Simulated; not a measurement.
# ScCuO2 (delafossite (3R) type): optical response by level, part 3 of 3

How does ScCuO2 (delafossite (3R) type) absorb light if electrons and holes don't interact? The runs, in order: HSE06 for the gap; optics with PBE on 8×8×8; optics with r2SCAN on 8×8×8; optics with PBE and scissors to the HSE06 gap on 8×8×8.

Plane waves, PAW; no local fields, no excitons; no spin polarisation. The steps go on from the part before.

**5. Optics, PBE + 1.43 eV scissors**

The scissors of 1.426 eV comes from the difference of HSE06 and PBE direct gaps in separate runs.

The input, input.yaml:

```yaml
crystal:
  lattice:
    - [1.6079294817, 0.9283385191, 5.676870175]
    - [-1.6079294817, 0.9283385191, 5.676870175]
    - [0.0, -1.8566770382, 5.676870175]
  atoms:
    - { symbol: Cu, position: [0.0, 0.0, 0.0] }
    - { symbol: Sc, position: [0.5, 0.5, 0.5] }
    - { symbol: O, position: [0.1069597852, 0.1069597852, 0.1069597852] }
    - { symbol: O, position: [0.8930402148, 0.8930402148, 0.8930402148] }
kpoints:
  mp_grid: { grid: [8, 8, 8] }
hamiltonian:
  xc: pbe
scf:
  occupations: { method: fixed }
output:
  optics:
    e_range: [0, 14]
    de: 0.05
    sigma: 0.1
    bands: { spectra_wanted_up_to: 14 }
    scissors: 1.426
```

Started as:

```
$ dft run input.yaml --threads 4 --pin off --max-ram 3686MiB --backend cpu --events-out ev --progress --plain --runs-dir out
```

The log of the run:

```text
Warning: RAYON_NUM_THREADS=4 ignored (pool sized by the plan → 4); use --threads N
basis.fft_grid_basis auto: the FFT boxes are laid along the combinations [[1, 0, -1], [0, 1, -1], [0, 0, 1]] of the cell's own vectors, 3.216, 3.216 and 5.973 Å long. The dense box has 24×24×40 points. Along the cell's own vectors, as sized, it would have 40×40×40, 2.78 times as many. Of the 12 symmetry operations that the crystal satisfies within crystal.symmetry.tolerance (time reversal apart; of a slab, those that keep its plane) the dense box along the cell's own vectors carries 12, and the one as laid loses 8 of those. basis.fft_grid_basis: typed keeps the cell's own vectors: state it where this run's energies or levels are differenced outside the engine with another run's, or held beside a run that keeps those vectors.
Engine: dft, aarch64-unknown-linux-gnu
Pseudopotentials: kind: paw
Pseudopotential: Cu, paw, valence charge 19, recommended cutoff 420 eV (normal), Cu.paw
Pseudopotential: Sc, paw, valence charge 11, recommended cutoff 420 eV (normal), Sc.paw
Pseudopotential: O, paw, valence charge 6, recommended cutoff 420 eV (normal), O.paw
Functional definition: PBE
  parameter kappa = 0.804
  parameter beta = 0.06672455060314922
  exchange = pbe_x(kappa = kappa, mu = beta*pi^2/3)
  correlation = pbe_c(beta = beta)
Crystal: 4 atoms, lattice volume = 50.843 Å³
Basis set: ecut = 420 eV, 1003 PW (Γ), FFT grids on a1−a3, a2−a3, a3
Bands: 26, of which v1, the nominal top of the filled ones, is band 21 counted from 1 (20 counted from 0)
Symmetry: 12 space group operations
Space group: R-3m (ITA 166), of the structure as read, at distance tolerance 3.7e-5 Å
k-points: 65 of 512
Non-local potential: Cu, projectors of the file, l = 0: 3, l = 1: 2, l = 2: 3, l = 3: 1
Non-local potential: Sc, projectors of the file, l = 0: 3, l = 1: 2, l = 2: 3, l = 3: 1
Non-local potential: O, projectors of the file, l = 0: 2, l = 1: 2, l = 2: 1
PAW form: soft (Blöchl's): semilocal exchange-correlation on the pseudo side does not see the compensation charge
PAW one-centre angular grid: Cu, 590 points (default); XC on 64 Gauss nodes
PAW one-centre angular grid: Sc, 590 points (default); XC on 64 Gauss nodes
PAW one-centre angular grid: O, 110 points (default); XC on 64 Gauss nodes
Initial density: superposition of atomic densities (neutral atoms: chi_scale 0, normalization atom), corrected by the library's trained network
Initial wavefunctions: pseudopotential atomic-orbital guess
Functional: x = pbe(κ = 0.804, μ = 0.2195149727645171), c = pbe(β = 0.06672455060314922)
SCF iter   1: F=—  HF=-9900.370901 eV  |F-HF|=—  |Δ(HF+E_count)|=         —  Δρ=1.00e-3  dr2=1.86e-4  ethr=1.77e-3  ⟨swp⟩=3.7  Hψ=5548  notcnv=0  defer=112
preconditioner: auto → none  [insulator: Δε(μ)=2.223 eV  Ē_g=13.438 eV  n_scr=16 (ndim 8)  ℏωp=29.5 eV  f_vac=0.016  ε∞_Penn≈5.8]
SCF iter   2: F=—  HF=-9900.371643 eV  |F-HF|=—  |Δ(HF+E_count)|=   7.42e-4  Δρ=6.58e-4  dr2=1.32e-4  ethr=4.43e-7  ⟨swp⟩=3.1  Hψ=4198  notcnv=0  defer=192
SCF iter   3: F=—  HF=-9900.371715 eV  |F-HF|=—  |Δ(HF+E_count)|=   7.16e-5  Δρ=6.47e-4  dr2=1.02e-4  ethr=3.13e-7  ⟨swp⟩=2.0  Hψ=2915  notcnv=0  defer=148
SCF iter   4: F=—  HF=-9900.371771 eV  |F-HF|=—  |Δ(HF+E_count)|=   5.59e-5  Δρ=2.36e-4  dr2=1.32e-5  ethr=2.43e-7  ⟨swp⟩=2.0  Hψ=2007  notcnv=0  defer=65
SCF iter   5: F=—  HF=-9900.371793 eV  |F-HF|=—  |Δ(HF+E_count)|=   2.22e-5  Δρ=7.03e-5  dr2=9.77e-7  ethr=3.13e-8  ⟨swp⟩=2.0  Hψ=2410  notcnv=0  defer=65
SCF iter   6: F=—  HF=-9900.371797 eV  |F-HF|=—  |Δ(HF+E_count)|=   3.82e-6  Δρ=2.18e-5  dr2=7.79e-8  ethr=2.33e-9  ⟨swp⟩=2.0  Hψ=2340  notcnv=0  defer=65
SCF iter   7: F=—  HF=-9900.371797 eV  |F-HF|=—  |Δ(HF+E_count)|=   3.62e-7  Δρ=4.82e-6  dr2=6.17e-9  ethr=1.86e-10  ⟨swp⟩=2.0  Hψ=2665  notcnv=0  defer=65
SCF iter   8: F=—  HF=-9900.371797 eV  |F-HF|=—  |Δ(HF+E_count)|=   7.89e-9  Δρ=1.81e-6  dr2=1.36e-9  ethr=1.47e-11  ⟨swp⟩=2.0  Hψ=2657  notcnv=0  defer=65
SCF iter   9: F=—  HF=-9900.371797 eV  |F-HF|=—  |Δ(HF+E_count)|=  1.44e-10  Δρ=7.33e-7  dr2=1.67e-10  ethr=3.23e-12  ⟨swp⟩=2.0  Hψ=2139  notcnv=0  defer=65
SCF iter  10: F=-9900.371797 eV  HF=-9900.371797 eV  |F-HF|=1.82e-12  |Δ(HF+E_count)|=  7.28e-12  Δρ=8.19e-8  dr2=1.99e-12  ethr=1.00e-12  ⟨swp⟩=6.3  Hψ=6061  notcnv=0
SCF 1 converged in 10 iterations: F = -9900.371797 eV  dr2 = 1.99e-12
NSCF: frozen V_eff on 65 k-points
Optics k sum: 0 of 65 k-points
[...]
NSCF: frozen V_eff on 1 k-points
NSCF: frozen V_eff on 1 k-points
NSCF: frozen V_eff on 1 k-points
output.optics: what the bands over the 38 summed would add to eps1, eps2 and the energy-loss function is held between a lower and an upper bound (10 Lanczos steps). eps1, eps2 and their loss function (loss_summed_bands) are given on every row as the summed bands alone make them. Along an axis, on a row where the two bounds hold the loss function to about 1 % of the greater of itself and 0.5 % of |1/eps|, its cell (loss_completed) is given, with the completed eps1 and eps2 that it is formed of (a cell that is left empty reads nan in the table and null in the record). The two bounds hold it so along every axis on all 281 rows up to 14.000 eV. The run works to bound the rows up to 14.000 eV and no higher ones: a peak of the loss function over that energy may be left empty with no warning. To have the run work for it, set output.optics.bands.spectra_wanted_up_to to a higher energy. perfect_screening_sum, loss_f_sum_n_eff and, beside carriers, perfect_screening_limit are those of loss_summed_bands: over the bounded function the two sums would run over rows that are not all bounded, and lack what the bands left out lay past the top of the energy grid. Bounded is said of the bands left out alone, which are those that the basis at basis.ecutwfc holds: it says nothing of that cutoff, of the k-point mesh, of what the sum inside its cells errs by (eps2_relative_error), of the factors of all_electron_strengths, nor of how far the SCF is converged. The bands left out are taken at the k-points, and what their mean over the points' cells stands off that by is in neither bound: the run's estimate of it, which the test of a row counts in, is 0.07 % of |eps| at the most among the values given; where the mean stood off by over 0.5 % the points' spread read 0.1 to 3 times that
SCF converged after 10 iterations
Free energy (F): -9900.371797 eV
Harris-Foulkes:  -9900.371797 eV  (|F-HF|=1.82e-12)
Internal energy: -9900.371797 eV  (E = F + TS)
E sigma→0 (E₀):  -9900.371797 eV
Fermi energy:    9.539599 eV
--- Per-component energies (eV) ---
  E_band       = -627.025547
  E_kinetic    = 914.632964
  E_local      = -6596.062768  (includes V_loc(G=0)·N_el)
  E_nonlocal   = 569.324974
  E_hartree    = 2781.264238
  E_xc         = -342.334980
  E_vxc        = -434.152380  (∫ρ·V_xc dr)
  E_paw        = -2936.793982  (= ΣΔE_a)
  E_vpaw       = -643.302046  (= ΣTr[D̂ρ^β])
  E_aug_tail   = 0.005165  (compensation charges beyond the density's cutoff)
  E_ewald      = -4290.407408
  E_smearing   = -0.000000  (= −TS)
  E_closure    = -0.000000  (closes the sum)
  Σ components = -9900.371797   (vs F -9900.371797, Δ=0.00e0)
--- Band table (eV; the first three rows and the last of 65) ---
  k-point 0: bands = ["-101.6871", "-59.2765", "-58.9799", "-58.9799", "-39.2163", "-18.0112", "-17.6462", "-17.6462", "-9.1583", "-7.8674", "2.9169", "5.0751", "5.0751", "6.3771", "6.6956", "7.4045", "7.4045", "8.2385", "8.2385", "8.6169", "8.6169", "12.0976", "12.9419", "12.9419", "13.8381", "16.0545"]
  k-point 1: bands = ["-101.6871", "-59.2764", "-58.9804", "-58.9800", "-39.2072", "-17.9871", "-17.7441", "-17.6619", "-9.0073", "-7.9381", "3.0965", "4.8401", "5.1654", "6.4060", "6.6181", "7.2033", "7.3980", "8.2186", "8.3049", "8.6520", "8.6728", "12.3111", "12.9043", "13.1530", "13.8218", "15.5018"]
  k-point 2: bands = ["-101.6870", "-59.2763", "-58.9818", "-58.9804", "-39.1852", "-17.9827", "-17.9148", "-17.6997", "-8.6596", "-8.0964", "3.5439", "4.5776", "5.3913", "5.6382", "6.6655", "6.7789", "7.6763", "8.2915", "8.4555", "8.7880", "8.8058", "12.6186", "12.9610", "13.5968", "13.7107", "15.2339"]
  k-point 64: bands = ["-101.6872", "-59.2765", "-58.9799", "-58.9799", "-39.2163", "-18.0138", "-17.6462", "-17.6462", "-8.9757", "-8.1028", "4.1985", "4.6141", "5.3170", "5.3170", "6.6418", "6.6418", "6.7752", "8.2432", "8.2432", "9.2812", "9.2812", "12.9113", "12.9113", "13.4058", "13.5905", "15.5415"]
```

Run time: 73 s. Hardware: 4 threads of Arm Neoverse V2, shared host; peak memory 1 GiB.

From the head of optics.tsv:

```
# eps_inf(xx yy zz) = 5.350659 5.350659 4.704898
# eps_inf_bands = all
# eps_inf_summed_bands(xx yy zz) = 5.158390 5.158390 4.504503
# eps_inf_completed(xx yy zz) = 5.350659 5.350659 4.704898
# eps2_relative_error = 0.0009
# eps_inf_relative_error = 0.0038
# f_sum_n_eff(xx yy zz) = 15.079738 15.079738 15.598310 of n_electrons = 42.000000
# n_bands = 38
# n_bands_set_by = photon_energy
# valid_up_to_ev = 20.743423
# least_direct_gap_ev = 2.225691e0 at k(fractional) = 0.000000 0.000000 -0.500000, k_point = 4, channel = 0, bands = 20 21 (counted from 0)
```

The dielectric function from optics.tsv (yy equals xx), one row in 14 (narrow peaks fall between the rows):

```csv
E (eV),ε₂ xx,ε₂ zz,ε₁ xx,ε₁ zz
3.40,0.00,0.00,8.00,6.12
4.10,4.75,1.55,9.47,7.00
4.80,6.76,6.69,3.78,6.58
5.50,5.65,3.11,2.86,4.46
6.20,4.62,2.07,0.73,3.28
6.90,1.72,1.82,2.88,5.86
7.60,3.81,5.69,2.76,3.10
8.30,4.69,9.16,0.70,0.71
9.00,3.50,4.96,1.26,2.00
9.70,3.04,3.23,1.75,-0.73
10.40,4.67,2.84,2.62,0.94
11.10,4.69,4.08,-2.70,-1.46
11.80,2.28,2.40,-1.79,-0.64
12.50,1.46,1.90,-0.89,-0.37
13.20,1.36,1.57,-0.51,-0.10
13.90,1.05,1.76,-0.24,-0.55
```

The columns hold the bands summed alone, whose ε₁ at zero energy is 5.16 (xx, yy), 4.50 (zz), below the completed ε∞ of 5.35 (xx, yy), 4.70 (zz).

Tallest peaks of ε₂ (mean of the periodic axes): 7.5 at 4.65 eV, 6.7 at 8.10 eV, 6.7 at 10.80 eV.

**6. Comparison**

```csv
level,mesh,least direct gap on the mesh (eV),ε∞,tallest peak of ε₂,time
PBE,8×8×8,2.23,"6.56 (xx, yy), 5.58 (zz)",7.4 at 3.20 eV,74 s
r2SCAN,8×8×8,2.47,"5.90 (xx, yy), 4.94 (zz)",6.6 at 4.05 eV,92 s
PBE + 1.43 eV scissors,8×8×8,3.65,"5.35 (xx, yy), 4.70 (zz)",7.5 at 4.65 eV,73 s
```

**7. What came out**

This closing draws on all 3 parts.

| quantity | value |
| --- | --- |
| ε∞, PBE | 6.56 (xx, yy), 5.58 (zz) |
| ε∞, r2SCAN | 5.90 (xx, yy), 4.94 (zz) |
| ε∞, PBE + 1.43 eV scissors | 5.35 (xx, yy), 4.70 (zz) |
| tallest peak of ε₂, PBE | 7.4 at 3.20 eV |
| tallest peak of ε₂, r2SCAN | 6.6 at 4.05 eV |
| tallest peak of ε₂, PBE + 1.43 eV scissors | 7.5 at 4.65 eV |
| HSE06 direct gap | 3.65 eV |

**Reading.** From PBE to PBE + 1.43 eV scissors the direct gap grows from 2.23 to 3.65 eV, and ε∞ goes from 6.23 to 5.14 (mean of the axes): a wider gap screens less. The response is anisotropic: with PBE ε∞ is 6.56 (xx, yy), 5.58 (zz). Local fields and excitons are left out: both change ε∞, and without excitons the onset lacks its lines.
